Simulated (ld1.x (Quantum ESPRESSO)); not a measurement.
# Pseudopotential generation for W: PAW, LDA (PW92)

Do these settings give a usable potential? It is generated, then checked for transferability, scattering, ghosts and hardness.

The numbers are computed with ld1.x (Quantum ESPRESSO) 7.5 (LDA (PW92), scalar-relativistic, spin-unpolarised reference atom).

### Step 1. Starting point

The settings as typed:

| Quantity | Value |
| --- | --- |
| element | tungsten (W, Z = 74) |
| type | PAW |
| frozen core | [Kr] 4d10 4f14 5s2 |
| valence charge | 12 |
| reference configuration | 5p6 5d4 6s2 6p0 |
| partial waves | 6s (bound): rcut 1.80, rcutus 2.40 bohr; 6s channel at 0.05 Ry: rcut 1.80, rcutus 2.40 bohr; 5p (bound): rcut 1.95, rcutus 2.35 bohr; 6p (bound, empty): rcut 1.95, rcutus 2.35 bohr; 5d (bound): rcut 1.90, rcutus 2.30 bohr; 5d channel at 1.4 Ry: rcut 1.90, rcutus 2.30 bohr |
| local potential | all-electron potential smoothed inside 2.35 bohr (lloc = -1) |
| core correction | Bessel-smoothed model core inside 1.60 bohr |
| augmentation charge | PSQ, inside the norm-conserving radii |

The outer shells as boxes (Hund's rule for the drawing; the calculation is spin-unpolarised):

```
[Kr] core
4d [↑↓][↑↓][↑↓][↑↓][↑↓]
4f [↑↓][↑↓][↑↓][↑↓][↑↓][↑↓][↑↓]
5s [↑↓]
5p [↑↓][↑↓][↑↓]
5d [↑ ][↑ ][↑ ][↑ ][  ]
6s [↑↓]
6p [  ][  ][  ]
```

An earlier all-electron run gives the scale for the radii.

All-electron outer shells of the reference configuration (LDA (PW92), scalar-relativistic, ld1.x):

```tsv
shell	level (eV)	outermost node (bohr)	outermost maximum (bohr)
5s	-79.30	0.53	0.96
5p	-43.39	0.57	1.09
4f	-33.46	–	0.43
6s	-5.90	1.28	2.64
5d	-4.68	0.63	1.50
6p	-1.46	1.54	3.75
```

### Step 2. Generating the potential

W.in

```
 &input
   title='W', zed=74., rel=1, dft='PW', iswitch=3,
   config='[Xe] 4f14 5d4 6s2 6p0',
   nld=3, rlderiv=2.60, eminld=-5.0, emaxld=5.0, deld=0.02
 /
 &inputp
   pseudotype=3, lpaw=.true., tm=.true., lloc=-1, rcloc=2.35,
   nlcc=.true., new_core_ps=.true., rcore=1.60,
   which_augfun='PSQ', rmatch_augfun_nc=.true.,
   file_pseudopw='W.UPF', file_wfcaegen='ae.wfc', file_wfcncgen='nc.wfc', file_beta='beta', file_chi='chi', file_wfcusgen='us.wfc'
 /
6
6S  1  0   2.00   0.00  1.80  2.40  0.0
6S  1  0   0.00   0.05  1.80  2.40  0.0
5P  2  1   6.00   0.00  1.95  2.35  0.0
6P  3  1   0.00   0.00  1.95  2.35  0.0
5D  3  2   4.00   0.00  1.90  2.30  0.0
5D  3  2   0.00   1.40  1.90  2.30  0.0
 &test
   configts(1)='5p6 5d4 6s2 6p0'
 /
```

The run is started by

```bash
$ ld1.x < W.in > W.out
```

What the program wrote to W.out (without the banner and most projector matrices):

```text
     Program LD1 v.7.5
     --------------------------- All-electron run ----------------------------

     W
     scalar relativistic calculation

     atomic number is 74.00
     dft =PW   lsd =0 sic =0 latt =0  beta=0.20 tr2=1.0E-14
     Exchange-correlation= PW
                           (   1   4   0   0   0   0   0)
     mesh =1273 r(mesh) =  99.08072 a.u. xmin = -7.00 dx = 0.01250
     1 Ry =  13.60569312 eV, c = 137.03599908

     n l     nl                  e(Ry)          e(Ha)          e(eV)
     1 0     1S 1( 2.00)     -5103.7240     -2551.8620    -69439.7028
     2 0     2S 1( 2.00)      -880.9785      -440.4892    -11986.3226
     2 1     2P 1( 6.00)      -770.7235      -385.3618    -10486.2276
     3 0     3S 1( 2.00)      -202.8579      -101.4290     -2760.0225
     3 1     3P 1( 6.00)      -170.2140       -85.1070     -2315.8792
     4 0     4S 1( 2.00)       -41.7991       -20.8996      -568.7063
     4 1     4P 1( 6.00)       -31.0871       -15.5435      -422.9614
     3 2     3D 1(10.00)      -132.6099       -66.3050     -1804.2500
     5 0     5S 1( 2.00)        -5.8283        -2.9142       -79.2981
     5 1     5P 1( 6.00)        -3.1888        -1.5944       -43.3859
     4 2     4D 1(10.00)       -17.5113        -8.7557      -238.2538
     4 3     4F 1(14.00)        -2.4594        -1.2297       -33.4614
     5 2     5D 1( 4.00)        -0.3439        -0.1720        -4.6793
     6 0     6S 1( 2.00)        -0.4339        -0.2169        -5.9032
     6 1     6P 1( 0.00)        -0.1075        -0.0538        -1.4629

     final scf error:  9.5E-15 reached in  31 iterations

     Etot =  -32266.189607 Ry,  -16133.094803 Ha, -439003.874037 eV

     Ekin =   35550.584431 Ry,   17775.292216 Ha,  483690.342117 eV
     Encl =  -79801.972058 Ry,  -39900.986029 Ha,-1085761.142435 eV
     Eh   =   12611.759538 Ry,    6305.879769 Ha,  171591.730010 eV
     Exc  =    -626.561517 Ry,    -313.280759 Ha,   -8524.803730 eV

     normalization and overlap integrals

     s(1S/1S) =  1.000000  <r> =   0.0184  <r2> =    0.0005  r(max) =   0.0115
     s(2S/2S) =  1.000000  <r> =   0.0776  <r2> =    0.0071  r(max) =   0.0661
     s(2P/2P) =  1.000000  <r> =   0.0695  <r2> =    0.0059  r(max) =   0.0541
     s(3S/3S) =  1.000000  <r> =   0.2012  <r2> =    0.0463  r(max) =   0.1865
     s(3P/3P) =  1.000000  <r> =   0.2014  <r2> =    0.0470  r(max) =   0.1842
     s(4S/4S) =  1.000000  <r> =   0.4498  <r2> =    0.2284  r(max) =   0.4204
     s(4P/4P) =  1.000000  <r> =   0.4783  <r2> =    0.2603  r(max) =   0.4419
     s(3D/3D) =  1.000000  <r> =   0.1824  <r2> =    0.0390  r(max) =   0.1490
     s(5S/5S) =  1.000000  <r> =   1.0662  <r2> =    1.2782  r(max) =   0.9593
     s(5P/5P) =  1.000000  <r> =   1.2492  <r2> =    1.7719  r(max) =   1.0870
     s(4D/4D) =  1.000000  <r> =   0.5116  <r2> =    0.3034  r(max) =   0.4531
     s(4F/4F) =  1.000000  <r> =   0.6078  <r2> =    0.4644  r(max) =   0.4257
     s(5D/5D) =  1.000000  <r> =   2.0692  <r2> =    5.2456  r(max) =   1.5045
     s(6S/6S) =  1.000000  <r> =   3.1581  <r2> =   11.3922  r(max) =   2.6404
     s(6P/6P) =  1.000000  <r> =   4.7126  <r2> =   26.0015  r(max) =   3.7469

     ------------------------ End of All-electron run ------------------------

     --------------------- Generating PAW atomic setup --------------------

      Generating local potential from pseudized AE potential:
      Matching radius rcloc =   2.3500

      Local pseudo, rcloc= 2.330 Estimated cut-off energy=     4.59 Ry

      Computing core charge for nlcc:

       r > 1.60 : true rho core
      Core charge pseudized with two Bessel functions
      Integrated core pseudo-charge :   6.14
      Wfc-us  6S rcutus= 2.389  Estimated cut-off energy=     7.45 Ry
      Wfc-us  6S rcutus= 2.389  Estimated cut-off energy=     8.04 Ry
      Wfc-us  5P rcutus= 2.330  Estimated cut-off energy=    16.23 Ry
      Wfc-us  6P rcutus= 2.330  Estimated cut-off energy=    30.41 Ry
      Wfc-us  5D rcutus= 2.273  Estimated cut-off energy=    22.32 Ry
      Wfc-us  5D rcutus= 2.273  Estimated cut-off energy=    37.58 Ry

     Required augmentation: PSQ   radius:    2.400000

     Q pseudized with Bessel functions
     Expected ecutrho=     125.5755 due to l1=  2   l2=  2

     Estimated PAW energy = -700.795767 Ryd

     The PAW screened D coefficients
     0.41995     0.44557     0.00000     0.00000     0.00000     0.00000
     0.44557     0.47243     0.00000     0.00000     0.00000     0.00000
     0.00000     0.00000    -2.36699     0.09459     0.00000     0.00000
     0.00000     0.00000     0.09459    -0.43091     0.00000     0.00000
     0.00000     0.00000     0.00000     0.00000    -0.53773    -0.41701
     0.00000     0.00000     0.00000     0.00000    -0.41701    -0.69931

     The PAW descreened D coefficients (US)
     0.76972     0.78315     0.00000     0.00000     0.00000     0.00000
     0.78315     0.79685     0.00000     0.00000     0.00000     0.00000
     0.00000     0.00000     1.46352    -0.69965     0.00000     0.00000
     0.00000     0.00000    -0.69965    -2.51844     0.00000     0.00000
     0.00000     0.00000     0.00000     0.00000     2.47270     0.21011
     0.00000     0.00000     0.00000     0.00000     0.21011    -0.62228

     ------------------- End of pseudopotential generation -------------------

     [... the all-electron block is printed once more ...]


     Computing logarithmic derivative in   2.59142
     Computing logarithmic derivative in   2.59142
     Computing the partial wave expansion
     R is outside the sphere for l=    0 j= 0.00
     R is outside the sphere for l=    0 j= 0.00
     R is outside the sphere for l=    1 j= 0.00
     R is outside the sphere for l=    1 j= 0.00
     R is outside the sphere for l=    2 j= 0.00
     R is outside the sphere for l=    2 j= 0.00

     ---------------------- Testing the pseudopotential ----------------------

     W
     scalar relativistic calculation

     atomic number is 74.00   valence charge is 12.00
     dft = SLA  PW   NOGX NOGC   lsd =0 sic =0 latt =0  beta=0.20 tr2=1.0E-14
     mesh =1273 r(mesh) =  99.08072 xmin = -7.00 dx = 0.01250

     n l     nl             e AE (Ry)        e PS (Ry)    De AE-PS (Ry)
     2 1     5P   1( 6.00)       -3.18880       -3.18880        0.00000
     3 2     5D   1( 4.00)       -0.34392       -0.34392        0.00000
     1 0     6S   1( 2.00)       -0.43387       -0.43387        0.00000
     3 1     6P   1( 0.00)       -0.10752       -0.10752       -0.00000

     eps = 6.9E-15  iter =  3

     Etot =  -32266.189607 Ry,  -16133.094803 Ha, -439003.874037 eV
     Etotps =  -700.795771 Ry,    -350.397886 Ha,   -9534.812209 eV

     Ekin =     190.025057 Ry,      95.012528 Ha,    2585.422608 eV
     Encl =    -338.110072 Ry,    -169.055036 Ha,   -4600.221875 eV
     Ehrt =      73.850761 Ry,      36.925381 Ha,    1004.790792 eV
     Ecxc =    -626.561518 Ry,    -313.280759 Ha,   -8524.803733 eV
     (Ecc =      -8.302651 Ry,      -4.151326 Ha,    -112.963324 eV)

     ---------------------- End of pseudopotential test ----------------------
```

Wall time 1.9 s (1 thread of Neoverse-V1, shared host). (Generation and the later configuration tests together.)

Partial waves on a coarse radial grid (AE all-electron, PS pseudo):

| r (bohr) | 5d AE | 5d PS |
| --- | --- | --- |
| 0.120 | 0.2148 | 0.0013 |
| 0.240 | -0.0920 | 0.0100 |
| 0.360 | -0.3190 | 0.0324 |
| 0.480 | -0.2605 | 0.0725 |
| 0.600 | -0.0613 | 0.1315 |
| 0.720 | 0.1621 | 0.2076 |
| 0.840 | 0.3573 | 0.2960 |
| 0.960 | 0.5081 | 0.3902 |
| 1.080 | 0.6150 | 0.4825 |
| 1.200 | 0.6843 | 0.5655 |
| 1.320 | 0.7236 | 0.6329 |
| 1.440 | 0.7402 | 0.6807 |
| 1.560 | 0.7402 | 0.7075 |
| 1.680 | 0.7283 | 0.7143 |
| 1.800 | 0.7081 | 0.7045 |
| 1.920 | 0.6825 | 0.6829 |
| 2.040 | 0.6535 | 0.6542 |
| 2.160 | 0.6225 | 0.6227 |
| 2.280 | 0.5907 | 0.5907 |
| 2.400 | 0.5588 | 0.5588 |
| 2.520 | 0.5273 | 0.5273 |
| 2.640 | 0.4965 | 0.4965 |
| 2.760 | 0.4668 | 0.4668 |
| 2.880 | 0.4383 | 0.4383 |
| 3.000 | 0.4111 | 0.4111 |
| 3.120 | 0.3852 | 0.3852 |

### Step 3. Transferability test

W.test.in

```
 &input
   title='W', zed=74., rel=1, dft='PW', iswitch=2,
   config='[Xe] 4f14 5d4 6s2 6p0'
 /
 &test
   file_pseudo='W.UPF', nconf=10,
   configts(1)='5p6 5d4 6s2 6p0',
   configts(2)='5p6 5d4 6s1 6p0',
   configts(3)='5p6 5d4 6s0 6p0',
   configts(4)='5p6 5d3 6s0 6p0',
   configts(5)='5p6 5d4 6s1.5 6p0',
   configts(6)='5p5 5d4 6s2 6p0',
   configts(7)='5p6 5d2 6s0 6p0',
   configts(8)='5p6 5d4 6s1 6p1',
   configts(9)='5p6 5d4 6s2 6p0', lsdts(9)=1,
   configts(10)='5p6 5d4 6s1 6p0', lsdts(10)=1
 /
```

The run is started by

```bash
$ ld1.x < W.test.in > W.test.out
```

W.test.out, the pseudopotential blocks, each with the warnings that came before it:

```text
     ---------------------- Testing the pseudopotential ----------------------

     W
     scalar relativistic calculation

     atomic number is 74.00   valence charge is 12.00
     dft =SLA  PW   NOGX NOGC   lsd =0 sic =0 latt =0  beta=0.20 tr2=1.0E-14
     mesh =1273 r(mesh) =  99.08072 xmin = -7.00 dx = 0.01250

     n l     nl             e AE (Ry)        e PS (Ry)    De AE-PS (Ry)
     2 1     5P   1( 6.00)       -3.18880       -3.18880        0.00000
     3 2     5D   1( 4.00)       -0.34392       -0.34392        0.00000
     1 0     6S   1( 2.00)       -0.43387       -0.43387        0.00000
     3 1     6P   1( 0.00)       -0.10752       -0.10752       -0.00000

     eps = 6.9E-15  iter =  3

     Etot =  -32266.189607 Ry,  -16133.094803 Ha, -439003.874037 eV
     Etotps =  -700.795771 Ry,    -350.397886 Ha,   -9534.812209 eV

     Ekin =     190.025057 Ry,      95.012528 Ha,    2585.422608 eV
     Encl =    -338.110072 Ry,    -169.055036 Ha,   -4600.221875 eV
     Ehrt =      73.850761 Ry,      36.925381 Ha,    1004.790792 eV
     Ecxc =    -626.561518 Ry,    -313.280759 Ha,   -8524.803733 eV
     (Ecc =      -8.302651 Ry,      -4.151326 Ha,    -112.963324 eV)

     ---------------------- End of pseudopotential test ----------------------

     ---------------------- Testing the pseudopotential ----------------------

     W
     [...]
     n l     nl             e AE (Ry)        e PS (Ry)    De AE-PS (Ry)
     2 1     5P   1( 6.00)       -3.74601       -3.74590       -0.00011
     3 2     5D   1( 4.00)       -0.88164       -0.88184        0.00020
     1 0     6S   1( 1.00)       -0.91714       -0.91712       -0.00002
     3 1     6P   1( 0.00)       -0.51389       -0.51376       -0.00013

     eps = 7.9E-16  iter =  9

     Etot =  -32265.518907 Ry,  -16132.759454 Ha, -438994.748703 eV
     Etotps =  -700.124855 Ry,    -350.062428 Ha,   -9525.683925 eV
     dEtot_ae =       0.670700 Ry
     dEtot_ps =       0.670916 Ry,   Delta E=      -0.000217 Ry

     [...]
     ---------------------- End of pseudopotential test ----------------------

     ---------------------- Testing the pseudopotential ----------------------

     W
     [...]
     n l     nl             e AE (Ry)        e PS (Ry)    De AE-PS (Ry)
     2 1     5P   1( 6.00)       -4.37973       -4.38031        0.00058
     3 2     5D   1( 4.00)       -1.48444       -1.48511        0.00067
     1 0     6S   1( 0.00)       -1.44326       -1.44333        0.00007
     3 1     6P   1( 0.00)       -0.96766       -0.96764       -0.00002

     eps = 5.6E-15  iter = 15

     Etot =  -32264.341576 Ry,  -16132.170788 Ha, -438978.730305 eV
     Etotps =  -698.947136 Ry,    -349.473568 Ha,   -9509.660246 eV
     dEtot_ae =       1.848030 Ry
     dEtot_ps =       1.848635 Ry,   Delta E=      -0.000605 Ry

     [...]
     ---------------------- End of pseudopotential test ----------------------

     Warning: n=2, l=1 expected 0 nodes, found 1
     ---------------------- Testing the pseudopotential ----------------------

     W
     [...]
     n l     nl             e AE (Ry)        e PS (Ry)    De AE-PS (Ry)
     2 1     5P   1( 6.00)       -5.30081       -5.30792        0.00711  !
     3 2     5D   1( 3.00)       -2.31060       -2.31225        0.00166
     1 0     6S   1( 0.00)       -2.10579       -2.10700        0.00120
     3 1     6P   1( 0.00)       -1.53860       -1.55743        0.01884  !

     eps = 9.7E-15  iter = 10

     Etot =  -32262.452289 Ry,  -16131.226144 Ha, -438953.025236 eV
     Etotps =  -697.056446 Ry,    -348.528223 Ha,   -9483.936089 eV
     dEtot_ae =       3.737318 Ry
     dEtot_ps =       3.739326 Ry,   Delta E=      -0.002008 Ry

     [...]
     ---------------------- End of pseudopotential test ----------------------

     ---------------------- Testing the pseudopotential ----------------------

     W
     [...]
     n l     nl             e AE (Ry)        e PS (Ry)    De AE-PS (Ry)
     2 1     5P   1( 6.00)       -3.45649       -3.45636       -0.00013
     3 2     5D   1( 4.00)       -0.60333       -0.60341        0.00008
     1 0     6S   1( 1.50)       -0.66864       -0.66863       -0.00001
     3 1     6P   1( 0.00)       -0.30233       -0.30227       -0.00007

     eps = 1.1E-15  iter =  9

     Etot =  -32265.914717 Ry,  -16132.957358 Ha, -439000.133971 eV
     Etotps =  -700.520784 Ry,    -350.260392 Ha,   -9531.070809 eV
     dEtot_ae =       0.274890 Ry
     dEtot_ps =       0.274988 Ry,   Delta E=      -0.000098 Ry

     [...]
     ---------------------- End of pseudopotential test ----------------------
```

5 tests gave no usable energy difference (5p5 5d4 6s2 6p0; 5p6 5d2 6s0 6p0; 5p6 5d4 6s1 6p1); the test run stopped with "negative rho".

Energies count from the reference configuration 5p6 5d4 6s2 6p0; the error is all-electron less pseudo. A star marks tests that logged a warning.

| valence configuration | charge | ΔE all-electron (eV) | error AE − PS (meV) |
| --- | --- | --- | --- |
| 5p6 5d4 6s1 6p0 | +1 | 9.125 | -3.0 |
| 5p6 5d4 6s0 6p0 | +2 | 25.144 | -8.2 |
| 5p6 5d3 6s0 6p0 * | +3 | 50.849 | -27 |
| 5p6 5d4 6s1.5 6p0 | +0.5 | 3.740 | -1.3 |

### Step 4. Does it scatter like the atom?

Taken from the files of the generation run. The phase is arctan(r·u′/u) with u = r·R, unwrapped, with energies in Ry. A pole is an energy at which the radial function vanishes at the test radius. The pseudo phase is shifted by a multiple of π to meet the all-electron one at the reference energy. Levels narrower than the energy grid can be missing from the poles. The last column is the largest difference on the grid between −1 and +1 Ry.

| channel | radius (bohr) | reference (Ry) | poles AE | poles PS | window around the reference with phases within 0.05 rad (Ry) | largest difference near zero (rad) |
| --- | --- | --- | --- | --- | --- | --- |
| s | 2.59 | -0.43 | 2.37 | -1.73, 2.37 | above -1.7 | 0.000 |
| p | 2.59 | -0.11 | -3.08, 4.12 | -3.09, 2.94 | below 0.7 | 0.080 |
| d | 2.59 | -0.34 | 0.33 | 0.33 | the whole range | 0.000 |

Phases (rad) along the scan:

| E (Ry) | p AE | p PS | s AE | s PS |
| --- | --- | --- | --- | --- |
| -5.00 | 1.372 | 1.370 | 1.386 | 4.518 |
| -4.48 | 1.351 | 1.348 | 1.368 | 4.503 |
| -3.96 | 1.311 | 1.308 | 1.348 | 4.485 |
| -3.44 | 1.099 | 1.093 | 1.324 | 4.462 |
| -2.92 | -1.679 | -1.680 | 1.292 | 4.430 |
| -2.40 | -1.774 | -1.776 | 1.246 | 4.384 |
| -1.88 | -1.824 | -1.827 | 1.174 | 4.307 |
| -1.36 | -1.878 | -1.881 | 1.040 | 1.042 |
| -0.84 | -1.954 | -1.956 | 0.728 | 0.728 |
| -0.32 | -2.084 | -2.085 | -0.133 | -0.133 |
| 0.20 | -2.363 | -2.365 | -0.987 | -0.987 |
| 0.72 | -3.078 | -3.123 | -1.298 | -1.298 |
| 1.24 | -3.963 | -4.049 | -1.433 | -1.433 |
| 1.76 | -4.342 | -4.421 | -1.511 | -1.510 |
| 2.28 | -4.505 | -4.587 | -1.563 | -1.563 |
| 2.80 | -4.593 | -4.689 | -1.605 | -1.605 |
| 3.32 | -4.651 | -4.775 | -1.642 | -1.643 |
| 3.84 | -4.693 | -4.872 | -1.679 | -1.683 |
| 4.36 | -4.728 | -5.030 | -1.722 | -1.732 |
| 4.88 | -4.759 | -5.447 | -1.776 | -1.805 |

### Step 5. Plane-wave convergence, by spherical Bessel functions

This step uses the generator's waves and projectors in a separate script. Basis: spherical Bessel functions vanishing at 20 bohr, q² up to the cutoff; potential fixed at the reference.

All-electron valence levels (Ry): 6s -0.4339, 5p -3.1888, 6p -0.1075, 5d -0.3439. The lowest levels of each channel (Ry) by cutoff; the last column sums, over occupied levels, occupation times the distance from the level at 400 Ry. A positive value is a state of the box, at any cutoff.

| cutoff (Ry) | s #1 | s #2 | p #1 | p #2 | d #1 | f #1 | Σ f·Δε (mRy) |
| --- | --- | --- | --- | --- | --- | --- | --- |
| 8 | -1.0582 | -0.4340 | -3.1356 | -0.0563 | -0.2395 | 0.1110 | 739.0 |
| 10 | -1.3644 | -0.4340 | -3.1694 | -0.0613 | -0.2920 | 0.1110 | 326.7 |
| 15 | -1.5945 | -0.4343 | -3.1881 | -0.0762 | -0.3359 | 0.1110 | 38.1 |
| 18 | -1.6267 | -0.4343 | -3.1884 | -0.0876 | -0.3431 | 0.1110 | 7.7 |
| 25 | -1.6320 | -0.4344 | -3.1887 | -0.1068 | -0.3439 | 0.1110 | 1.9 |
| 30 | -1.6325 | -0.4344 | -3.1888 | -0.1070 | -0.3441 | 0.1110 | 1.0 |
| 35 | -1.6328 | -0.4344 | -3.1888 | -0.1074 | -0.3442 | 0.1110 | 0.5 |
| 40 | -1.6329 | -0.4344 | -3.1888 | -0.1076 | -0.3442 | 0.1110 | 0.2 |
| 45 | -1.6329 | -0.4344 | -3.1888 | -0.1076 | -0.3442 | 0.1110 | 0.2 |
| 400 | -1.6329 | -0.4344 | -3.1888 | -0.1077 | -0.3443 | 0.1110 | 0.0 |

The sum stays within 10 mRy from 18 Ry and within 1 mRy from 35 Ry. The sum leaves out empty levels, which can need more. Ghost test: ghost state, bound below the all-electron valence or empty levels of the same l: s at -22.2 eV.

### Step 6. What came out

| quantity | value |
| --- | --- |
| cutoffs for 10 and 1 mRy, occupied levels | 18 Ry and 35 Ry |
| bound ghosts | s at -22.22 eV |
| largest test error (AE − PS) | -27 meV, for 5p6 5d3 6s0 6p0 (this test logged a warning) (5 tests unsolved) |
| largest phase difference near zero energy, channels read | 0.080 rad |
| lowest eigenvalue of the overlap (Bessel basis) | 0.089 (p) |
| density cutoff estimated by the generator | 126 Ry |

In words: A bound ghost (s) makes it unfit for use: electrons can fall into a state that the atom doesn't have. The worst unpolarised test, 5p6 5d3 6s0 6p0, is off by 27 meV on 50.8 eV; by total energies transferability rates as fair where solved. That test lies far up in energy; among those under 40 eV, nearer to bonding, the largest error is 8.2 meV. The test run broke off, so the later configurations were never tried; the verdict rests on few tests. By its cutoff, 18 Ry for the looser tolerance, it is soft on the atom at that tolerance. The slowest level is 5d: taken alone it needs 21 Ry to come within 1 mRy, against 15 Ry for 5p. That counts occupied waves only; other projectors need more. Of the channels read, p scatters worst near zero energy, by up to 0.08 rad. Note that the frozen 4f shell (-33 eV) lies no deeper than the valence 5p shell (-43 eV). All of this concerns the isolated atom, not yet a solid.
